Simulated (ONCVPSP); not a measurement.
# Th: variants of one ONCV potential, part 2 of 2

One potential is built and tested. Then one design choice at a time is changed, to learn what it costs or gains.

ONCVPSP 4.0.1; first potential LDA (Perdew-Zunger), scalar-relativistic. The steps go on from the part before.

### Step 6. Now with core correction Teter function, fcfact 7.2, rcfact 1.1 …

In full, the change is: core correction Teter function, fcfact 7.2, rcfact 1.1 (was Teter function, fcfact 3.25, rcfact 1.1).

The input, Th.dat:

```
# ATOM AND REFERENCE CONFIGURATION
# atsym  z   nc   nv     iexc    psfile
  Th 90.00   12    5        3      upf
#
#   n    l    f
    1    0    2.00
    2    0    2.00
    2    1    6.00
    3    0    2.00
    3    1    6.00
    3    2   10.00
    4    0    2.00
    4    1    6.00
    4    2   10.00
    4    3   14.00
    5    0    2.00
    5    1    6.00
    5    2   10.00
    6    0    2.00
    6    1    6.00
    6    2    2.00
    7    0    1.00
#
# PSEUDOPOTENTIAL AND OPTIMIZATION
# lmax
    3
#
#   l,   rc,      ep,       ncon, nbas, qcut
    0    2.70    0.00    3    6    5.00
    1    2.45    0.00    4    7    4.90
    2    1.60    0.00    4    8    8.80
    3    2.85    0.33    3    7    3.50
#
# LOCAL POTENTIAL
# lloc, lpopt,  rc(5),   dvloc0
    4    5    1.10    3.00
#
# VANDERBILT-KLEINMAN-BYLANDER PROJECTORs
# l, nproj, debl
    0    3    2.70
    1    2    2.40
    2    3    1.50
    3    2    3.20
#
# MODEL CORE CHARGE
# icmod, fcfact, rcfact
    3    7.20    1.10
#
# LOG DERIVATIVE ANALYSIS
# epsh1, epsh2, depsh
   -5.00    5.00    0.04
#
# OUTPUT GRID
# rlmax, drl
    6.00    0.01
#
# TEST CONFIGURATIONS
# ncnf
    4
# nvcnf
#   n    l    f
    5
    5    2   10.00
    6    0    2.00
    6    1    6.00
    6    2    2.00
    7    0    2.00
#
    5
    5    2   10.00
    6    0    2.00
    6    1    6.00
    6    2    2.00
    7    0    0.00
#
    5
    5    2   10.00
    6    0    2.00
    6    1    6.00
    6    2    1.00
    7    0    0.00
#
    6
    5    2   10.00
    6    0    2.00
    6    1    6.00
    6    2    1.00
    7    0    2.00
    5    3    1.00
#
```

Command:

```bash
$ oncvpsp.x < Th.dat > Th.out
```

The output, Th.out (without the consistency checks and plot data):

```text
ONCVPSP  (Optimized Norm-Conservinng Vanderbilt PSeudopotential)
scalar-relativistic version 4.0.1

[... all-electron levels as in step 2 ...]

Begin loop to  construct optimized pseudo wave functions
and semi-local pseudopoentials for all angular momenta

   Wellstate for l =  0  n =  9
     eigenvalue =   2.3429
     asymptotic potential =   2.8429
     half-point radius =  4.2510

Calculating optimized projector #   1

 for l=   0

    Fraction of norm inside rc  0.979892
    Optimizing pswf for qcut=   5.01 a_B^-1,  ecut=  12.54 Ha
    Residual kinetic energy error=  7.43D-07 Ha

    Energy error per electron        Cutoff
         Ha          eV             Ha
         0.01000     0.27211        5.59
         0.00100     0.02721        8.01
         0.00010     0.00272        9.67
         0.00001     0.00027       11.08

Calculating optimized projector #   2

 for l=   0

    Fraction of norm inside rc  0.162316
    Optimizing pswf for qcut=   5.01 a_B^-1,  ecut=  12.54 Ha
    Residual kinetic energy error=  6.32D-07 Ha

    Energy error per electron        Cutoff
         Ha          eV             Ha
         0.01000     0.27211        4.79
         0.00100     0.02721        7.74
         0.00010     0.00272        9.59
         0.00001     0.00027       11.02

Calculating optimized projector #   3

 for l=   0

    Fraction of norm inside rc  0.141265
    Optimizing pswf for qcut=   5.01 a_B^-1,  ecut=  12.54 Ha
    Residual kinetic energy error=  9.42D-05 Ha

    Energy error per electron        Cutoff
         Ha          eV             Ha
         0.01000     0.27211        7.89
         0.00100     0.02721        9.88
         0.00010     0.00272       12.46
         0.00001     0.00027       24.72

   Wellstate for l =  1  n =  8
     eigenvalue =   1.3152
     asymptotic potential =   1.8152
     half-point radius =  4.1170

Calculating optimized projector #   1

 for l=   1

    Fraction of norm inside rc  0.836841
    Optimizing pswf for qcut=   4.90 a_B^-1,  ecut=  11.98 Ha
    Residual kinetic energy error=  2.73D-05 Ha

    Energy error per electron        Cutoff
         Ha          eV             Ha
         0.01000     0.27211        4.74
         0.00100     0.02721        8.83
         0.00010     0.00272       10.99
         0.00001     0.00027       19.10

Calculating optimized projector #   2

 for l=   1

    Fraction of norm inside rc  0.148519
    Optimizing pswf for qcut=   4.90 a_B^-1,  ecut=  11.98 Ha
    Residual kinetic energy error=  3.34D-04 Ha

    Energy error per electron        Cutoff
         Ha          eV             Ha
         0.01000     0.27211        7.02
         0.00100     0.02721       10.54
         0.00010     0.00272       18.82
         0.00001     0.00027       32.06

   Wellstate for l =  2  n =  7
     eigenvalue =   1.1753
     asymptotic potential =   1.6753
     half-point radius =  3.2913

Calculating optimized projector #   1

 for l=   2

    Fraction of norm inside rc  0.966500
    Optimizing pswf for qcut=   8.79 a_B^-1,  ecut=  38.64 Ha
    Residual kinetic energy error=  4.10D-05 Ha

    Energy error per electron        Cutoff
         Ha          eV             Ha
         0.01000     0.27211       28.17
         0.00100     0.02721       32.90
         0.00010     0.00272       37.27
         0.00001     0.00027       76.81

Calculating optimized projector #   2

 for l=   2

    Fraction of norm inside rc  0.073464
    Optimizing pswf for qcut=   8.79 a_B^-1,  ecut=  38.64 Ha
    Residual kinetic energy error=  2.45D-05 Ha

    Energy error per electron        Cutoff
         Ha          eV             Ha
         0.01000     0.27211       24.65
         0.00100     0.02721       30.88
         0.00010     0.00272       35.89
         0.00001     0.00027       46.09

Calculating optimized projector #   3

 for l=   2

    Fraction of norm inside rc  0.098180
    Optimizing pswf for qcut=   8.79 a_B^-1,  ecut=  38.64 Ha
    Residual kinetic energy error=  5.83D-05 Ha

    Energy error per electron        Cutoff
         Ha          eV             Ha
         0.01000     0.27211       26.38
         0.00100     0.02721       32.65
         0.00010     0.00272       37.63
         0.00001     0.00027       51.08

WARNING wellstate: localized bound state found for n= 5 l= 3
WARNING this state with energy -0.36845352
WARNING will be used for the first projector

   Wellstate for l =  3  n =  9
     eigenvalue =   2.8315
     asymptotic potential =   3.3315
     half-point radius =  5.4450

Calculating optimized projector #   1

 for l=   3

    Fraction of norm inside rc  0.935324
    Optimizing pswf for qcut=   3.50 a_B^-1,  ecut=   6.11 Ha
    Residual kinetic energy error=  1.04D-01 Ha

    Energy error per electron        Cutoff
         Ha          eV             Ha
         0.01000     0.27211       24.93
         0.00100     0.02721       42.86
         0.00010     0.00272       89.59

Calculating optimized projector #   2

 for l=   3

    Fraction of norm inside rc  0.138863
    Optimizing pswf for qcut=   3.50 a_B^-1,  ecut=   6.11 Ha
    Residual kinetic energy error=  6.12D-01 Ha

    Energy error per electron        Cutoff
         Ha          eV             Ha
         0.01000     0.27211       43.96
         0.00100     0.02721       86.14

Construct Vanderbilt / Kleinmman-Bylander projectors

B matrix Hermiticity error, ll=   0
   1   2    1.6362E-04
   1   3    4.7774E-04
   2   3   -1.4974E-04

  Orthonormal projector coefficients  1.5487E+01  2.5157E+00  3.1394E-01

B matrix Hermiticity error, ll=   1
   1   2   -2.4935E-04

  Orthonormal projector coefficients  9.9774E+00  1.0420E+00

B matrix Hermiticity error, ll=   2
   1   2    5.9568E-04
   1   3   -9.0709E-04
   2   3    1.0321E-04

  Orthonormal projector coefficients  4.8573E+00 -1.7465E+00 -5.1173E-01

B matrix Hermiticity error, ll=   3
   1   2   -2.6196E-04

  Orthonormal projector coefficients  5.3769E+01 -3.8227E+00

Model core correction analysis
  based on d2Exc/dn_idn_j

d2excae - all-electron derivatives

   -2.363112D-02   -9.778400D-03   -5.440884D-03   -1.561642D-03
   -1.114942D-03
   -9.778577D-03   -2.131109D-02   -1.767678D-02   -6.762565D-03
   -2.397711D-03
   -5.441126D-03   -1.767691D-02   -1.880401D-02   -1.129179D-02
   -4.642698D-03
   -1.561644D-03   -6.762052D-03   -1.129108D-02   -1.701805D-02
   -1.626525D-02
   -1.114953D-03   -2.397603D-03   -4.641988D-03   -1.625910D-02
   -2.423657D-02

d2excps - pseudofunction derivatives with no core correction

   -3.832623D-02   -1.786812D-02   -8.401093D-03   -2.582003D-03
   -2.108577D-03
   -1.786770D-02   -2.011769D-02   -1.715793D-02   -6.823844D-03
   -2.409461D-03
   -8.400541D-03   -1.715784D-02   -1.915693D-02   -1.133262D-02
   -4.630754D-03
   -2.582041D-03   -6.824378D-03   -1.133296D-02   -1.717201D-02
   -1.631091D-02
   -2.108807D-03   -2.410194D-03   -4.630862D-03   -1.630495D-02
   -2.424553D-02

rms 2nd derivative error    3.849826E-03

rmatch, rhocmatch    0.8071   24.6749

Teter function model core charge with specified parameters

d2excps - pseudofunction derivatives with core correction

   -2.998531D-02   -1.523232D-02   -7.830345D-03   -1.940535D-03
   -1.711684D-03
   -1.523174D-02   -1.901561D-02   -1.696127D-02   -6.616951D-03
   -2.245240D-03
   -7.829757D-03   -1.696118D-02   -1.909879D-02   -1.129622D-02
   -4.603540D-03
   -1.940527D-03   -6.617472D-03   -1.129655D-02   -1.711681D-02
   -1.627939D-02
   -1.711692D-03   -2.245128D-03   -4.602841D-03   -1.627322D-02
   -2.422068D-02

rms 2nd derivative error    2.179495E-03

Pseudoatom total energy -177.044952

Diagnostic tests using Vanderbilt-Kleinman-Bylander pseudopotentials
  1 or more projectors used as specified by nproj input data

   l    rcore       rmatch      e in        delta e   norm test  slope test

   0   2.7021365   2.7841793  -1.9196366   0.0000000   1.0001370   1.0001266
   0   2.7021365   2.7841793  -0.3570939   0.0000035   1.0000354   0.9999994
   0   2.7021365   2.7841793   2.3429061   0.0000087   1.0002665   1.0002665

   1   2.4554981   2.5300523  -1.0847946   0.0000010   1.0002232   1.0002319
   1   2.4554981   2.5300523   1.3152054   0.0000295   1.0001694   1.0001694

   2   1.6057686   1.6545232  -3.5670616  -0.0000152   1.0003190   1.0003229
   2   1.6057686   1.6545232  -0.3246650   0.0000179   1.0000850   1.0000802
   2   1.6057686   1.6545232   1.1753350   0.0000508   1.0003683   1.0003683

   3   2.8516034   2.9381842  -0.3684535  -0.0003905   0.9988799   0.9981776
   3   2.8516034   2.9381842   2.8315465  -0.0041123   1.0004044   1.0004044

 Testing for bound ghosts
   n   l    E NL Schr. Eq   E Basis Diag.   E Cutoff

       0                       -5.162993     26.24  WARNING - GHOST(-)
   1   0       -1.919637       -1.919608     26.24
   2   0       -0.357090       -0.354137     26.24

       1                       -1.398978     37.06  WARNING - GHOST(-)
   2   1       -1.084794       -1.084785     37.06

   3   2       -3.567077       -3.567076    173.05
   4   2       -0.324647       -0.273348    173.05

   4   3       -0.368844       -0.366702     36.57

 Testing for highly-localized positive-energy ghosts
       l    <radius>/rc     E Basis Diag.   E Cutoff

       3        0.594443       19.379780     36.57  WARNING - GHOST(+)

       3        0.901289       62.258873     36.57  WARNING - GHOST(+)

Test configuration 0

   n   l     f        eae           eps        diff
   1   0  2.0000-4041.96882956
   2   0  2.0000 -749.74523183
   2   1  6.0000 -627.39343526
   3   0  2.0000 -188.06665430
   3   1  6.0000 -153.92769957
   3   2 10.0000 -123.34388647
   4   0  2.0000  -47.42165256
   4   1  6.0000  -36.26329098
   4   2 10.0000  -24.71499954
   4   3 14.0000  -12.34198236
   5   0  2.0000  -10.63771004
   5   1  6.0000   -7.22672069
   5   2 10.0000   -3.56706163   -3.56707682   -1.52D-05
   6   0  2.0000   -1.91963661   -1.91963661    0.00D+00
   6   1  6.0000   -1.08479465   -1.08479369    9.55D-07
   6   2  2.0000   -0.32466498   -0.32464713    1.79D-05
   7   0  1.0000   -0.35709395   -0.35709043    3.52D-06

    Total energies and differences
      AE_ref= -2.64340079D+04  AE_tst= -2.64340079D+04  dif=  0.00D+00
      PS_ref= -1.77044952D+02  PS_tst= -1.77044952D+02  dif=  1.99D-13
      PSP excitation error= -1.99D-13

Test configuration 1

   n   l     f        eae           eps        diff
   1   0  2.0000-4041.74326541
   2   0  2.0000 -749.52045909
   2   1  6.0000 -627.16866139
   3   0  2.0000 -187.84180133
   3   1  6.0000 -153.70284732
   3   2 10.0000 -123.11909122
   4   0  2.0000  -47.19678589
   4   1  6.0000  -36.03843624
   4   2 10.0000  -24.49016895
   4   3 14.0000  -12.11714959
   5   0  2.0000  -10.41314121
   5   1  6.0000   -7.00226181
   5   2 10.0000   -3.34286315   -3.34152161    1.34D-03
   6   0  2.0000   -1.69645960   -1.69589494    5.65D-04
   6   1  6.0000   -0.86272312   -0.86272283    2.83D-07
   6   2  2.0000   -0.11801677   -0.11802170   -4.93D-06
   7   0  2.0000   -0.16806063   -0.16802831    3.23D-05

    Total energies and differences
      AE_ref= -2.64340079D+04  AE_tst= -2.64342687D+04  dif= -2.61D-01
      PS_ref= -1.77044952D+02  PS_tst= -1.77305729D+02  dif= -2.61D-01
      PSP excitation error=  6.14D-05

Test configuration 2

   n   l     f        eae           eps        diff
   1   0  2.0000-4042.22837874
   2   0  2.0000 -750.00374065
   2   1  6.0000 -627.65194088
   3   0  2.0000 -188.32518829
   3   1  6.0000 -154.18622889
   3   2 10.0000 -123.60235583
   4   0  2.0000  -47.68010040
   4   1  6.0000  -36.52170716
   4   2 10.0000  -24.97337468
   4   3 14.0000  -12.60035511
   5   0  2.0000  -10.89546724
   5   1  6.0000   -7.48423651
   5   2 10.0000   -3.82406166   -3.82615280   -2.09D-03
   6   0  2.0000   -2.17420509   -2.17514741   -9.42D-04
   6   1  6.0000   -1.33657069   -1.33660964   -3.89D-05
   6   2  2.0000   -0.55523651   -0.55525178   -1.53D-05

    Total energies and differences
      AE_ref= -2.64340079D+04  AE_tst= -2.64335493D+04  dif=  4.59D-01
      PS_ref= -1.77044952D+02  PS_tst= -1.76586127D+02  dif=  4.59D-01
      PSP excitation error= -1.76D-04

Test configuration 3

   n   l     f        eae           eps        diff
   1   0  2.0000-4042.58484435
   2   0  2.0000 -750.36188450
   2   1  6.0000 -628.01002975
   3   0  2.0000 -188.68246671
   3   1  6.0000 -154.54347301
   3   2 10.0000 -123.95985608
   4   0  2.0000  -48.03641101
   4   1  6.0000  -36.87789565
   4   2 10.0000  -25.32952770
   4   3 14.0000  -12.95645538
   5   0  2.0000  -11.24962170
   5   1  6.0000   -7.83770112
   5   2 10.0000   -4.17637279   -4.17838724   -2.01D-03
   6   0  2.0000   -2.51817132   -2.51942175   -1.25D-03
   6   1  6.0000   -1.66969303   -1.66948735    2.06D-04
   6   2  1.0000   -0.84814103   -0.84819010   -4.91D-05

    Total energies and differences
      AE_ref= -2.64340079D+04  AE_tst= -2.64328500D+04  dif=  1.16D+00
      PS_ref= -1.77044952D+02  PS_tst= -1.75886733D+02  dif=  1.16D+00
      PSP excitation error= -2.75D-04

Test configuration 4

   n   l     f        eae           eps        diff
   1   0  2.0000-4041.59902903
   2   0  2.0000 -749.36799381
   2   1  6.0000 -627.01695919
   3   0  2.0000 -187.67744228
   3   1  6.0000 -153.53855130
   3   2 10.0000 -122.95558893
   4   0  2.0000  -47.03448290
   4   1  6.0000  -35.87656225
   4   2 10.0000  -24.32838492
   4   3 14.0000  -11.95412725
   5   0  2.0000  -10.25393862
   5   1  6.0000   -6.84648115
   5   2 10.0000   -3.19612863   -3.26968918   -7.36D-02
   6   0  2.0000   -1.60071055   -1.62795521   -2.72D-02
   6   1  6.0000   -0.79169543   -0.80440293   -1.27D-02
   6   2  1.0000   -0.09178195   -0.09124936    5.33D-04
   7   0  2.0000   -0.15561373   -0.15459486    1.02D-03
   5   3  1.0000   -0.05180964   -0.09249405   -4.07D-02

    Total energies and differences
      AE_ref= -2.64340079D+04  AE_tst= -2.64342632D+04  dif= -2.55D-01
      PS_ref= -1.77044952D+02  PS_tst= -1.77321374D+02  dif= -2.76D-01
      PSP excitation error=  2.11D-02
```

Wall time 8.3 s (1 thread, shared host).

The projector energies used in the f channel were -0.368, 2.832 Ha; the program set a typed value aside.

Excitation and ionisation energies from 5d10 6s2 6p6 6d2 7s1, with the error of the potential.

```tsv
valence configuration	charge	ΔE all-electron (eV)	error AE − PS (meV)
5d10 6s2 6p6 6d2 7s2	0	-7.094	+1.7
5d10 6s2 6p6 6d2 7s0	+2	12.480	-4.8
5d10 6s2 6p6 6d1 7s0	+3	31.509	-7.5
5d10 5f1 6s2 6p6 6d1 7s2	0	-6.948	+574
```

Compared with the first run, the loose cutoff stays at 33 Ha, the largest test error stays at +574 meV and a bound ghost remains (s, p). The cutoff and ghost tests hold the potential at its reference, so a core or compensation setting can't move them.

### Step 7. Results

The summary covers parts 1 to 2.

Cutoffs, loose and tight: the cutoffs (Ha) at which the residual kinetic energy of the hardest occupied pseudo-wave falls to 1 and 0.1 mHa per electron; empty and scattering waves don't count. The number of plane waves in a given cell goes as the cutoff to the power 3/2; it is given for the loose cutoff, relative to the first potential. Test errors are all-electron less pseudo. The phase difference is the largest within 0.5 Ha of zero, over the channels with partial waves. 1 further runs were made in the same way; their inputs and logs are not shown.

| change | outcome | cutoff, loose | cutoff, tight | plane waves, relative | bound ghosts | largest test error (meV) | phase difference near zero (rad) |
| --- | --- | --- | --- | --- | --- | --- | --- |
| first potential | generated | 33 Ha | 37 Ha | 1.00 | s, p | +574 | 0.356 |
| core correction Teter function, fcfact 7.2, rcfact 1.1 (was Teter function, fcfact 3.25, rcfact 1.1) | generated | 33 Ha | 37 Ha | 1.00 | s, p | +574 | 0.356 |
| all radii scaled by 0.99 (s 2.66, p 2.42, d 1.58, f 2.80 bohr); local potential polynomial inside 1.08 bohr (lpopt 5, dvloc0 3 Ha) | generated | 33 Ha | 38 Ha | 1.01 | s, p | +563 | 0.871 |

3 of the potentials share the lowest cutoff, 33 Ha. 3 of the 3 potentials written have a bound ghost.

The first potential by itself. It has a bound ghost (s, p), a state that the atom doesn't have, and that rules the file out. By total energies transferability is poor: the largest error is 574 meV on 6.9 eV, for 5d10 5f1 6s2 6p6 6d1 7s2. It counts as of middling hardness, with 33 Ha needed at the looser tolerance. That counts occupied waves only; other projectors can need more.
